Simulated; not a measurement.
# Rb3Cu: one candidate of a structure search

Where does this trial cell of Rb3Cu go when cell and atoms are let free, and does the end survive a random kick?

Program: an electronic-structure code. Level of theory: DFT PBE, scalar-relativistic, plane waves, PAW. These are calculated values, not measurements.

## 1. The system as given

Symmetry: Pm-3m, No. 221, cubic system. Conventional cell: a = 5.481 Å, b = 5.481 Å, c = 5.481 Å, α = 90.00°, β = 90.00°, γ = 90.00°. Rb (site symmetry 4/mmm) has 2 Cu at 2.74 Å as nearest neighbours. Cu (site symmetry m-3m) has 6 Rb at 2.74 Å as nearest neighbours.

Structure file:

```
CELL_PARAMETERS angstrom
5.48148 0.00000 0.00000
0.00000 5.48148 0.00000
0.00000 0.00000 5.48148
ATOMIC_POSITIONS crystal
Rb 0.50000 0.00000 0.00000
Rb 0.00000 0.50000 0.00000
Rb 0.00000 0.00000 0.50000
Cu 0.00000 0.00000 0.00000
```

A structure generator made this guess: species swapped into a database cell of NbF3 (Pm-3m, No. 221), with Cu on the Nb sites and Rb on the F sites. Its size is a rough estimate.

## 2. The guess as it stands, on a coarse mesh

Input file input.yaml:

```yaml
crystal:
  lattice:
    - [5.48148131, 0.0, 0.0]
    - [0.0, 5.48148131, 0.0]
    - [0.0, 0.0, 5.48148131]
  atoms:
    - { symbol: Rb, position: [0.5, 0.0, 0.0] }
    - { symbol: Rb, position: [0.0, 0.5, 0.0] }
    - { symbol: Rb, position: [0.0, 0.0, 0.5] }
    - { symbol: Cu, position: [0.0, 0.0, 0.0] }
basis:
  ecutwfc: 420
kpoints:
  mp_grid: { grid: [4, 4, 4] }
hamiltonian:
  xc: pbe
scf:
  occupations: { method: gaussian, width: 0.1 }
  lower_state_search: "off"
output:
  forces: true
  stress: true
  eigenvalues: true
```

Launch:

```bash
dft run input.yaml --threads 1 --pin off --max-ram 2048MiB --backend cpu --events-out ev --progress --plain --runs-dir out
```

Standard output, shortened:

```text
Warning: RAYON_NUM_THREADS=1 ignored (pool sized by the plan → 1); use --threads N
[...]
Pseudopotentials: kind: paw
Pseudopotential: Rb, paw, valence charge 9, recommended cutoff 420 eV (normal), Rb.paw
Pseudopotential: Cu, paw, valence charge 19, recommended cutoff 420 eV (normal), Cu.paw
Functional definition: PBE
[...]
Crystal: 4 atoms, lattice volume = 164.700 Å³
Basis set: ecut = 420 eV, 3191 PW (Γ), exchange–correlation on 80×80×80 points (8 copies of the dense FFT grid, shifted against one another)
Bands: 28, of which v1, the nominal top of the filled ones, is band 23 counted from 1 (22 counted from 0)
Symmetry: 48 space group operations
Space group: Pm-3m (ITA 221), of the structure as read, at distance tolerance 5.5e-5 Å
[...]
SCF converged after 9 iterations
Free energy (F): -16423.342834 eV
[...]
E sigma→0 (E₀):  -16423.334448 eV
Entropy (-TS):   -0.016771 eV (-4.193 meV/atom)
Fermi energy:    5.662272 eV
[...]
--- Forces (eV/Å), atoms counted from 1 ---
  atom   1  Rb    -0.00000000     0.00000000    -0.00000000
  atom   2  Rb    -0.00000000     0.00000000    -0.00000000
  atom   3  Rb    -0.00000000    -0.00000000     0.00000000
  atom   4  Cu     0.00000000     0.00000000     0.00000000
[...]
--- Stress (GPa, compression-positive) ---
        9.014299       0.000000       0.000000
        0.000000       9.014299      -0.000000
        0.000000       0.000000       9.014299
  P = ⅓ Tr σ = 9.0143 GPa (90.143 kbar)
--- Band table (eV; the first three rows and the last of 10) ---
[... band rows left out ...]
[...]
```

Run time: 3.5 s. Hardware: 1 thread of Arm Neoverse V1, shared host; peak memory 0.37 GiB.

From the probe: pressure 9.0 GPa, largest force 0.00 eV/Å, gap on this mesh none (metal). A guess like this is first relaxed loosely on the coarse mesh.

## 3. A loose first relaxation

input.yaml: that of step 2 with these lines changed.

```diff
@@ -23 +23,6 @@
   eigenvalues: true
+relax:
+  adjacent_minimum: "off"
+  f_tol: 0.04
+  max_steps: 70
+  cell: { stress_tol: 0.4 }
```

Launch:

```bash
dft run input.yaml --threads 1 --pin off --max-ram 2048MiB --backend cpu --events-out ev --progress --plain --runs-dir out
```

Standard output:

```text
Warning: RAYON_NUM_THREADS=1 ignored (pool sized by the plan → 1); use --threads N
Engine: dft, aarch64-unknown-linux-gnu
Pseudopotentials: kind: paw
Pseudopotential: Rb, paw, valence charge 9, recommended cutoff 420 eV (normal), Rb.paw
Pseudopotential: Cu, paw, valence charge 19, recommended cutoff 420 eV (normal), Cu.paw
Functional definition: PBE
  parameter kappa = 0.804
  parameter beta = 0.06672455060314922
  exchange = pbe_x(kappa = kappa, mu = beta*pi^2/3)
  correlation = pbe_c(beta = beta)
Crystal: 4 atoms, lattice volume = 164.700 Å³
Basis set: ecut = 420 eV, 3191 PW (Γ), exchange–correlation on 80×80×80 points (8 copies of the dense FFT grid, shifted against one another)
Bands: 28, of which v1, the nominal top of the filled ones, is band 23 counted from 1 (22 counted from 0)
Symmetry: 48 space group operations
Space group: Pm-3m (ITA 221), of the structure as read, at distance tolerance 5.5e-5 Å
k-points: 10 of 64
Non-local potential: Rb, projectors of the file, l = 0: 3, l = 1: 2, l = 2: 2
Non-local potential: Cu, projectors of the file, l = 0: 3, l = 1: 2, l = 2: 3, l = 3: 1
PAW form: soft (Blöchl's): semilocal exchange-correlation on the pseudo side does not see the compensation charge
PAW one-centre angular grid: Rb, 110 points (default); XC on 64 Gauss nodes
PAW one-centre angular grid: Cu, 590 points (default); XC on 64 Gauss nodes
Initial density: superposition of atomic densities (neutral atoms: chi_scale 0, normalization atom), corrected by the library's trained network
Initial wavefunctions: pseudopotential atomic-orbital guess
Functional: x = pbe(κ = 0.804, μ = 0.2195149727645171), c = pbe(β = 0.06672455060314922)
SCF iter   1: F=—  HF=-16423.423359 eV  |F-HF|=—  |Δ(HF+E_count)|=         —  Δρ=7.08e-3  dr2=3.26e-1  ethr=1.77e-3  ⟨swp⟩=6.4  Hψ=1270  notcnv=0
preconditioner: auto → LDOS  [metal: Δε(μ)=0.072 eV  Ē_g=9.894 eV  σ=0.100 eV  W_gap=0.35  n_scr=26 (ndim 8)  ℏωp=16.4 eV  f_vac=0.054  D(μ)=3.63/eV (n_scr^D=26)  β→1.0]
SCF iter   2: F=—  HF=-16423.440632 eV  |F-HF|=—  |Δ(HF+E_count)|=   1.73e-2  Δρ=2.10e-2  dr2=4.43e-1  ethr=7.10e-4  ⟨swp⟩=2.9  Hψ=494  notcnv=0  defer=6
preconditioner: auto → Kerker (q_TF=auto, 2.206 Å⁻¹)  [metal: Δε(μ)=0.065 eV  Ē_g=10.183 eV  σ=0.100 eV  W_gap=0.33  n_scr=26 (ndim 8)  ℏωp=16.4 eV  f_vac=0.000  D(μ)=3.23/eV (n_scr^D=18)  β→0.5]
SCF iter   3: F=—  HF=-16423.362312 eV  |F-HF|=—  |Δ(HF+E_count)|=   7.83e-2  Δρ=6.75e-3  dr2=8.06e-2  ethr=7.10e-4  ⟨swp⟩=2.0  Hψ=472  notcnv=0  defer=6
SCF iter   4: F=—  HF=-16423.343200 eV  |F-HF|=—  |Δ(HF+E_count)|=   1.91e-2  Δρ=1.89e-3  dr2=7.66e-3  ethr=1.75e-4  ⟨swp⟩=2.0  Hψ=339  notcnv=0  defer=6
SCF iter   5: F=—  HF=-16423.342589 eV  |F-HF|=—  |Δ(HF+E_count)|=   6.11e-4  Δρ=6.20e-4  dr2=4.67e-4  ethr=1.67e-5  ⟨swp⟩=2.0  Hψ=340  notcnv=0  defer=6
SCF iter   6: F=—  HF=-16423.342833 eV  |F-HF|=—  |Δ(HF+E_count)|=   2.44e-4  Δρ=2.47e-4  dr2=1.43e-4  ethr=1.01e-6  ⟨swp⟩=2.5  Hψ=466  notcnv=0  defer=6
SCF iter   7: F=—  HF=-16423.342826 eV  |F-HF|=—  |Δ(HF+E_count)|=   6.76e-6  Δρ=6.56e-5  dr2=5.76e-6  ethr=3.12e-7  ⟨swp⟩=2.0  Hψ=346  notcnv=0  defer=6
SCF iter   8: F=—  HF=-16423.342833 eV  |F-HF|=—  |Δ(HF+E_count)|=   7.35e-6  Δρ=1.01e-5  dr2=2.83e-7  ethr=1.25e-8  ⟨swp⟩=2.1  Hψ=374  notcnv=0  defer=6
SCF iter   9: F=-16423.342834 eV  HF=-16423.342834 eV  |F-HF|=1.51e-8  |Δ(HF+E_count)|=   3.25e-7  Δρ=2.32e-6  dr2=1.60e-8  ethr=2.17e-10  ⟨swp⟩=9.5  Hψ=1397  notcnv=0
SCF 1 converged in 9 iterations: F = -16423.342834 eV  dr2 = 1.60e-8
relax step   1: F+E_penalty+E_count = -16423.34283365 eV  Δ(F+E_penalty+E_count) = +0.000e0 eV  max|allowed force component| = 4.569e-30 eV/Å  Δτ_max = 0.0000 Å  P = +9.014 GPa  Ω = 164.700 Å³  (9 SCF iters, dr2 threshold 1.00e-7 eV, accepted)
Crystal: 4 atoms, lattice volume = 189.981 Å³
Basis set: ecut = 420 eV, 3743 PW (Γ), exchange–correlation on 80×80×80 points (8 copies of the dense FFT grid, shifted against one another)
Initial density: handed on by an earlier stage of this run
Initial wavefunctions: those handed on with the density
iter 1 solved again at ethr=1.04e-3 eV; its pass at ethr=3.10e-3 eV (dr2=4.80e-1 eV) is discarded
SCF iter   1: F=—  HF=-16424.552441 eV  |F-HF|=—  |Δ(HF+E_count)|=         —  Δρ=1.72e-2  dr2=4.82e-1  ethr=1.04e-3  ⟨swp⟩=1.0  Hψ=1677  notcnv=0
preconditioner: auto → Kerker (q_TF=auto, 2.154 Å⁻¹)  [metal: Δε(μ)=0.009 eV  Ē_g=10.034 eV  σ=0.100 eV  W_gap=0.05  n_scr=26 (ndim 8)  ℏωp=15.2 eV  f_vac=0.000  D(μ)=4.45/eV (n_scr^D=26)]
SCF iter   2: F=—  HF=-16424.526684 eV  |F-HF|=—  |Δ(HF+E_count)|=   2.58e-2  Δρ=1.58e-2  dr2=2.17e-1  ethr=1.04e-3  ⟨swp⟩=3.0  Hψ=582  notcnv=0
SCF iter   3: F=—  HF=-16424.462080 eV  |F-HF|=—  |Δ(HF+E_count)|=   6.46e-2  Δρ=3.28e-3  dr2=2.56e-2  ethr=4.73e-4  ⟨swp⟩=2.0  Hψ=623  notcnv=0  defer=7
SCF iter   4: F=—  HF=-16424.457719 eV  |F-HF|=—  |Δ(HF+E_count)|=   4.36e-3  Δρ=2.02e-3  dr2=3.91e-3  ethr=5.57e-5  ⟨swp⟩=2.0  Hψ=342  notcnv=0  defer=7
SCF iter   5: F=—  HF=-16424.459071 eV  |F-HF|=—  |Δ(HF+E_count)|=   1.35e-3  Δρ=1.51e-3  dr2=4.04e-3  ethr=8.51e-6  ⟨swp⟩=2.0  Hψ=429  notcnv=0  defer=6
SCF iter   6: F=—  HF=-16424.458704 eV  |F-HF|=—  |Δ(HF+E_count)|=   3.67e-4  Δρ=9.84e-4  dr2=1.70e-3  ethr=8.51e-6  ⟨swp⟩=1.3  Hψ=276  notcnv=0  defer=6
SCF iter   7: F=—  HF=-16424.458465 eV  |F-HF|=—  |Δ(HF+E_count)|=   2.39e-4  Δρ=1.71e-4  dr2=6.62e-5  ethr=3.69e-6  ⟨swp⟩=2.0  Hψ=325  notcnv=0  defer=6
SCF iter   8: F=—  HF=-16424.458486 eV  |F-HF|=—  |Δ(HF+E_count)|=   2.11e-5  Δρ=4.69e-5  dr2=4.84e-6  ethr=1.44e-7  ⟨swp⟩=2.0  Hψ=342  notcnv=0  defer=6
SCF iter   9: F=-16424.458486 eV  HF=-16424.458486 eV  |F-HF|=8.18e-8  |Δ(HF+E_count)|=   1.76e-7  Δρ=6.17e-6  dr2=1.70e-7  ethr=8.70e-10  ⟨swp⟩=7.7  Hψ=1493  notcnv=0
SCF 2 converged in 9 iterations: F = -16424.458486 eV  dr2 = 1.70e-7
relax step   2: F+E_penalty+E_count = -16424.45848624 eV  Δ(F+E_penalty+E_count) = -1.116e0 eV  max|allowed force component| = 1.872e-29 eV/Å  Δτ_max = 0.0000 Å  P = +5.420 GPa  Ω = 189.981 Å³  energy of the carried Pulay correction = -9.020e-4 eV  (9 SCF iters, dr2 threshold 4.00e-7 eV, accepted)
Crystal: 4 atoms, lattice volume = 217.725 Å³
Basis set: ecut = 420 eV, 4337 PW (Γ), exchange–correlation on 80×80×80 points (8 copies of the dense FFT grid, shifted against one another)
iter 1 solved again at ethr=9.94e-4 eV; its pass at ethr=3.10e-3 eV (dr2=4.57e-1 eV) is discarded
SCF iter   1: F=—  HF=-16425.257736 eV  |F-HF|=—  |Δ(HF+E_count)|=         —  Δρ=1.57e-2  dr2=4.59e-1  ethr=9.94e-4  ⟨swp⟩=1.0  Hψ=1705  notcnv=0
preconditioner: auto → Kerker (q_TF=auto, 2.106 Å⁻¹)  [metal: Δε(μ)=0.041 eV  Ē_g=9.857 eV  σ=0.100 eV  W_gap=0.22  n_scr=32 (ndim 8)  ℏωp=14.2 eV  f_vac=0.006  D(μ)=4.39/eV (n_scr^D=26)]
SCF iter   2: F=—  HF=-16425.230880 eV  |F-HF|=—  |Δ(HF+E_count)|=   2.69e-2  Δρ=1.39e-2  dr2=1.93e-1  ethr=9.94e-4  ⟨swp⟩=2.9  Hψ=582  notcnv=0
SCF iter   3: F=—  HF=-16425.173371 eV  |F-HF|=—  |Δ(HF+E_count)|=   5.75e-2  Δρ=3.11e-3  dr2=2.63e-2  ethr=4.19e-4  ⟨swp⟩=2.0  Hψ=623  notcnv=0  defer=5
SCF iter   4: F=—  HF=-16425.167708 eV  |F-HF|=—  |Δ(HF+E_count)|=   5.66e-3  Δρ=1.63e-3  dr2=2.79e-3  ethr=5.73e-5  ⟨swp⟩=2.0  Hψ=342  notcnv=0  defer=5
SCF iter   5: F=—  HF=-16425.168734 eV  |F-HF|=—  |Δ(HF+E_count)|=   1.03e-3  Δρ=1.06e-3  dr2=2.39e-3  ethr=6.06e-6  ⟨swp⟩=2.0  Hψ=424  notcnv=0  defer=4
SCF iter   6: F=—  HF=-16425.168512 eV  |F-HF|=—  |Δ(HF+E_count)|=   2.22e-4  Δρ=6.71e-4  dr2=9.42e-4  ethr=5.19e-6  ⟨swp⟩=1.3  Hψ=278  notcnv=0  defer=4
SCF iter   7: F=—  HF=-16425.168391 eV  |F-HF|=—  |Δ(HF+E_count)|=   1.21e-4  Δρ=9.83e-5  dr2=2.74e-5  ethr=2.05e-6  ⟨swp⟩=2.0  Hψ=327  notcnv=0  defer=4
SCF iter   8: F=—  HF=-16425.168354 eV  |F-HF|=—  |Δ(HF+E_count)|=   3.71e-5  Δρ=3.27e-5  dr2=2.71e-6  ethr=5.96e-8  ⟨swp⟩=2.0  Hψ=345  notcnv=0  defer=4
SCF iter   9: F=-16425.168354 eV  HF=-16425.168354 eV  |F-HF|=1.10e-7  |Δ(HF+E_count)|=   3.93e-7  Δρ=6.39e-6  dr2=1.99e-7  ethr=8.70e-10  ⟨swp⟩=6.8  Hψ=1378  notcnv=0
SCF 3 converged in 9 iterations: F = -16425.168354 eV  dr2 = 1.99e-7
relax step   3: F+E_penalty+E_count = -16425.16835412 eV  Δ(F+E_penalty+E_count) = -7.099e-1 eV  max|allowed force component| = 2.449e-30 eV/Å  Δτ_max = 0.0000 Å  P = +2.957 GPa  Ω = 217.725 Å³  energy of the carried Pulay correction = -1.756e-3 eV  (9 SCF iters, dr2 threshold 4.00e-7 eV, accepted)
[... 14 lines left out ...]
relax step   4: F+E_penalty+E_count = -16425.53302590 eV  Δ(F+E_penalty+E_count) = -3.647e-1 eV  max|allowed force component| = 8.156e-31 eV/Å  Δτ_max = 0.0000 Å  P = +0.960 GPa  Ω = 248.046 Å³  energy of the carried Pulay correction = -2.561e-3 eV  (9 SCF iters, dr2 threshold 4.00e-7 eV, accepted)
[... 13 lines left out ...]
relax step   5: F+E_penalty+E_count = -16425.57799290 eV  Δ(F+E_penalty+E_count) = -4.497e-2 eV  max|allowed force component| = 5.904e-30 eV/Å  Δτ_max = 0.0000 Å  P = -0.144 GPa  Ω = 265.810 Å³  energy of the carried Pulay correction = -2.981e-3 eV  (8 SCF iters, dr2 threshold 4.00e-7 eV, accepted)
[... 15 lines left out ...]
relax step   6: F+E_penalty+E_count = -16425.76531238 eV  Δ(F+E_penalty+E_count) = -1.873e-1 eV  max|allowed force component| = 1.886e-30 eV/Å  Δτ_max = 0.0000 Å  P = +1.056 GPa  Ω = 265.810 Å³  stress off target by 1.06e0 GPa  SCF on the basis re-selected at this cell (its energy is not comparable with the rows above)  (10 SCF iters)
[... 13 lines left out ...]
relax step   7: F+E_penalty+E_count = -16425.85837452 eV  Δ(F+E_penalty+E_count) = -9.306e-2 eV  max|allowed force component| = 3.488e-30 eV/Å  Δτ_max = 0.0000 Å  P = +0.626 GPa  Ω = 283.901 Å³  energy of the carried Pulay correction = -6.584e-4 eV  (7 SCF iters, dr2 threshold 4.00e-7 eV, accepted)
[... 15 lines left out ...]
relax step   8: F+E_penalty+E_count = -16425.92377081 eV  Δ(F+E_penalty+E_count) = -6.540e-2 eV  max|allowed force component| = 2.780e-30 eV/Å  Δτ_max = 0.0000 Å  P = +0.099 GPa  Ω = 315.053 Å³  energy of the carried Pulay correction = -2.337e-3 eV  (9 SCF iters, dr2 threshold 4.00e-7 eV, accepted)
Basis set: ecut = 420 eV, 6187 PW (Γ), exchange–correlation on 96×96×96 points (8 copies of the dense FFT grid, shifted against one another)
iter 1 solved again at ethr=7.42e-7 eV; its pass at ethr=3.10e-3 eV (dr2=3.41e-4 eV) is discarded
SCF iter   1: F=—  HF=-16425.846749 eV  |F-HF|=—  |Δ(HF+E_count)|=         —  Δρ=6.70e-4  dr2=8.94e-4  ethr=7.42e-7  ⟨swp⟩=3.1  Hψ=2073  notcnv=0
eigensolver tolerance schedule calibrated: the retry pair's looser diagonalisation under-reported the residual by θ = 0.62 (0.17/decade); ethr = c·dr2/N_el runs at the constant in force after the calibration composes with the one it found (an armed cap, an earlier calibration), c = 3.4e-2
preconditioner: auto → LDOS  [metal: Δε(μ)=0.064 eV  Ē_g=9.324 eV  σ=0.100 eV  W_gap=0.32  n_scr=32 (ndim 8)  ℏωp=11.8 eV  f_vac=0.188  D(μ)=3.71/eV (n_scr^D=18)  β→1.0]
SCF iter   2: F=—  HF=-16425.925808 eV  |F-HF|=—  |Δ(HF+E_count)|=   7.91e-2  Δρ=7.51e-4  dr2=1.59e-3  ethr=6.66e-7  ⟨swp⟩=2.8  Hψ=524  notcnv=0
SCF iter   3: F=—  HF=-16425.925291 eV  |F-HF|=—  |Δ(HF+E_count)|=   5.17e-4  Δρ=9.16e-5  dr2=1.62e-4  ethr=6.66e-7  ⟨swp⟩=2.0  Hψ=507  notcnv=0
SCF iter   4: F=—  HF=-16425.924566 eV  |F-HF|=—  |Δ(HF+E_count)|=   7.25e-4  Δρ=1.25e-4  dr2=9.27e-5  ethr=1.21e-7  ⟨swp⟩=2.0  Hψ=342  notcnv=0
SCF iter   5: F=—  HF=-16425.925342 eV  |F-HF|=—  |Δ(HF+E_count)|=   7.77e-4  Δρ=4.27e-5  dr2=1.34e-6  ethr=6.90e-8  ⟨swp⟩=3.0  Hψ=444  notcnv=0
SCF iter   6: F=—  HF=-16425.925453 eV  |F-HF|=—  |Δ(HF+E_count)|=   1.11e-4  Δρ=4.48e-6  dr2=3.27e-7  ethr=9.99e-10  ⟨swp⟩=2.9  Hψ=501  notcnv=0
SCF iter   7: F=—  HF=-16425.925453 eV  |F-HF|=—  |Δ(HF+E_count)|=   1.71e-7  Δρ=1.76e-6  dr2=4.84e-8  ethr=2.44e-10  ⟨swp⟩=2.0  Hψ=444  notcnv=0
SCF iter   8: F=—  HF=-16425.925453 eV  |F-HF|=—  |Δ(HF+E_count)|=   4.87e-9  Δρ=1.29e-6  dr2=2.45e-8  ethr=3.61e-11  ⟨swp⟩=2.0  Hψ=346  notcnv=0
SCF iter   9: F=—  HF=-16425.925453 eV  |F-HF|=—  |Δ(HF+E_count)|=  3.31e-10  Δρ=5.11e-7  dr2=6.28e-9  ethr=1.83e-11  ⟨swp⟩=2.0  Hψ=347  notcnv=0
SCF iter  10: F=-16425.925453 eV  HF=-16425.925453 eV  |F-HF|=1.46e-11  |Δ(HF+E_count)|=   1.42e-9  Δρ=4.02e-8  dr2=1.94e-11  ethr=1.91e-12  ⟨swp⟩=4.4  Hψ=910  notcnv=0
SCF 9 converged in 10 iterations: F = -16425.925453 eV  dr2 = 1.94e-11
relax step   9: F+E_penalty+E_count = -16425.92545336 eV  Δ(F+E_penalty+E_count) = -1.683e-3 eV  max|allowed force component| = 3.484e-30 eV/Å  Δτ_max = 0.0000 Å  P = +0.107 GPa  Ω = 315.053 Å³  stress off target by 1.07e-1 GPa  SCF on the basis re-selected at this cell (its energy is not comparable with the rows above)  (10 SCF iters)
basis re-selected at this cell: Δ(F+E_penalty+E_count) = -1.683e-3 eV, ΔP = +0.008 GPa vs the last step (what re-selecting the basis moved, of the pressure what is left beyond the Pulay correction that the steps carried, after the strain that the cell walked since its last selection, with what the two solves' SCF thresholds leave and, on support functions, any second-order correction that the steps lacked; it is no measure of the basis error at this ecutwfc). The dense FFT grid was sized anew with the basis: this SCF ran on 48×48×48 points, the steps before it on 45×45×45, so part of this shift can come from that change (see relax.cell in the input reference). This SCF's stress stands 1.07e-1 GPa from its target on what of the cell is left free (relax.cell.stress_tol is 4.00e-1 GPa) and its largest allowed force component is 3.48e-30 eV/Å (relax.f_tol is 4.00e-2 eV/Å): within both
SCF converged after 10 iterations
Free energy (F): -16425.925453 eV
Harris-Foulkes:  -16425.925453 eV  (|F-HF|=1.46e-11)
Internal energy: -16425.908022 eV  (E = F + TS)
E sigma→0 (E₀):  -16425.916738 eV
Entropy (-TS):   -0.017431 eV (-4.358 meV/atom)
Fermi energy:    1.853505 eV
--- Per-component energies (eV) ---
  E_band       = -980.182253
  E_kinetic    = 875.516411
  E_local      = -10325.290282  (includes V_loc(G=0)·N_el)
  E_nonlocal   = 916.943801
  E_hartree    = 4323.886826
  E_xc         = -475.932715
  E_vxc        = -518.986894  (∫ρ·V_xc dr)
  E_paw        = -9524.034632  (= ΣΔE_a)
  E_vpaw       = -576.139584  (= ΣTr[D̂ρ^β])
  E_aug_tail   = 0.000276  (compensation charges beyond the density's cutoff)
  E_ewald      = -2216.997708
  E_smearing   = -0.017431  (= −TS)
  E_closure    = 0.000000  (closes the sum)
  Σ components = -16425.925453   (vs F -16425.925453, Δ=0.00e0)
--- Forces (eV/Å), atoms counted from 1 ---
  atom   1  Rb    -0.00000000     0.00000000     0.00000000
  atom   2  Rb    -0.00000000     0.00000000     0.00000000
  atom   3  Rb    -0.00000000     0.00000000     0.00000000
  atom   4  Cu    -0.00000000    -0.00000000    -0.00000000
  max |Σ_I F_I| component: 5.00e-30 eV/Å
--- Stress (GPa, compression-positive) ---
        0.107275      -0.000000      -0.000000
       -0.000000       0.107275      -0.000000
       -0.000000      -0.000000       0.107275
  P = ⅓ Tr σ = 0.1073 GPa (1.073 kbar)
--- Band table (eV; the first three rows and the last of 10) ---
  k-point 0: bands = ["-109.9552", "-67.3537", "-67.3537", "-67.3537", "-26.7646", "-26.7567", "-26.7567", "-10.9208", "-10.9208", "-10.9208", "-10.8773", "-10.8773", "-10.8773", "-10.7874", "-10.7874", "-10.7874", "-1.0913", "-0.2687", "-0.2687", "-0.2433", "-0.2433", "-0.2433", "1.5832", "3.3577", "3.3577", "3.4740", "3.4740", "3.4740"]
  k-point 1: bands = ["-109.9552", "-67.3537", "-67.3537", "-67.3537", "-26.7635", "-26.7577", "-26.7567", "-10.9131", "-10.9131", "-10.9107", "-10.8801", "-10.8801", "-10.8780", "-10.8034", "-10.7926", "-10.7926", "-0.9230", "-0.2680", "-0.2428", "-0.2361", "-0.2359", "-0.2359", "1.5784", "2.5779", "3.4676", "3.4676", "3.6194", "4.1001"]
  k-point 2: bands = ["-109.9552", "-67.3537", "-67.3537", "-67.3537", "-26.7619", "-26.7593", "-26.7567", "-10.9019", "-10.9019", "-10.8964", "-10.8860", "-10.8860", "-10.8788", "-10.8235", "-10.7981", "-10.7981", "-0.7316", "-0.2673", "-0.2422", "-0.2283", "-0.2283", "-0.1681", "1.3440", "2.5037", "3.4623", "3.4623", "3.8434", "4.0741"]
  k-point 9: bands = ["-109.9552", "-67.3537", "-67.3537", "-67.3537", "-26.7593", "-26.7593", "-26.7593", "-10.9308", "-10.9308", "-10.9308", "-10.9305", "-10.8433", "-10.8433", "-10.8433", "-10.7677", "-10.7677", "-0.2140", "-0.2140", "-0.2140", "-0.1780", "-0.1780", "0.1274", "1.9860", "1.9860", "1.9860", "2.8684", "3.3044", "3.3044"]
--- Relaxed structure (7 steps of the walk, 7 accepted, 2 SCFs on fresh bases) ---
  F+E_penalty+E_count = -16425.92545336 eV   max|allowed force component| = 3.484e-30 eV/Å   (the final SCF, on the basis selected at the relaxed cell)
  cell:  # Å, volume = 315.0527 Å³
    - [6.8044717796036505, -1.9219175903364287e-33, 3.5950692295228405e-33]
    - [4.2410582317027254e-33, 6.804471779603652, -8.9876730738071e-34]
    - [3.0814879110195774e-33, -6.419766481290786e-34, 6.8044717796036505]
  atoms:
    - { symbol: Rb, position: [0.5, 3.7632527118098115e-48, 1.5651710142299898e-47] }
    - { symbol: Rb, position: [6.893594740269791e-47, 0.5, -3.3142282405143226e-49] }
    - { symbol: Rb, position: [6.427464574829712e-47, 1.2497847784391107e-47, 0.5] }
    - { symbol: Cu, position: [1.4812606960493453e-46, -1.0610153862151214e-48, -4.993013582188804e-48] }
```

It took 45 s on 1 thread of Arm Neoverse V1, shared host; peak memory 0.48 GiB.

The steps of the relaxation:

| step | E - E(step 1) (eV/cell) | largest force component (eV/Å) | pressure (GPa) | volume (Å³) |
| --- | --- | --- | --- | --- |
| 1 | 0.0000 | 0.0000 | 9.01 | 164.70 |
| 2 | -1.1157 | 0.0000 | 5.42 | 189.98 |
| 3 | -1.8255 | 0.0000 | 2.96 | 217.72 |
| 4 | -2.1902 | 0.0000 | 0.96 | 248.05 |
| 5 | -2.2352 | 0.0000 | -0.14 | 265.81 |
| 6 | -2.4225 | 0.0000 | 1.06 | 265.81 |
| 7 | -2.5155 | 0.0000 | 0.63 | 283.90 |
| 8 | -2.5809 | 0.0000 | 0.10 | 315.05 |
| 9 | -2.5826 | 0.0000 | 0.11 | 315.05 |

Step 1 is the start. Steps 6, 9 each repeat the geometry before them on a plane-wave basis chosen anew, so the energy can jump there without any move.

|  | before | after | change |
| --- | --- | --- | --- |
| a (Å) | 5.481 | 6.804 | +24.1 % |
| b (Å) | 5.481 | 6.804 | +24.1 % |
| c (Å) | 5.481 | 6.804 | +24.1 % |
| volume (Å³/atom) | 41.18 | 78.76 | +91.3 % |
| shortest distance (Å) | 2.741 | 3.402 | +24.1 % |
| space group (0.01 Å) | Pm-3m | Pm-3m | same |

Forces and stress were held to the start's 48 operations: a distortion of lower symmetry was not tested.

[end of part 1 of 3]
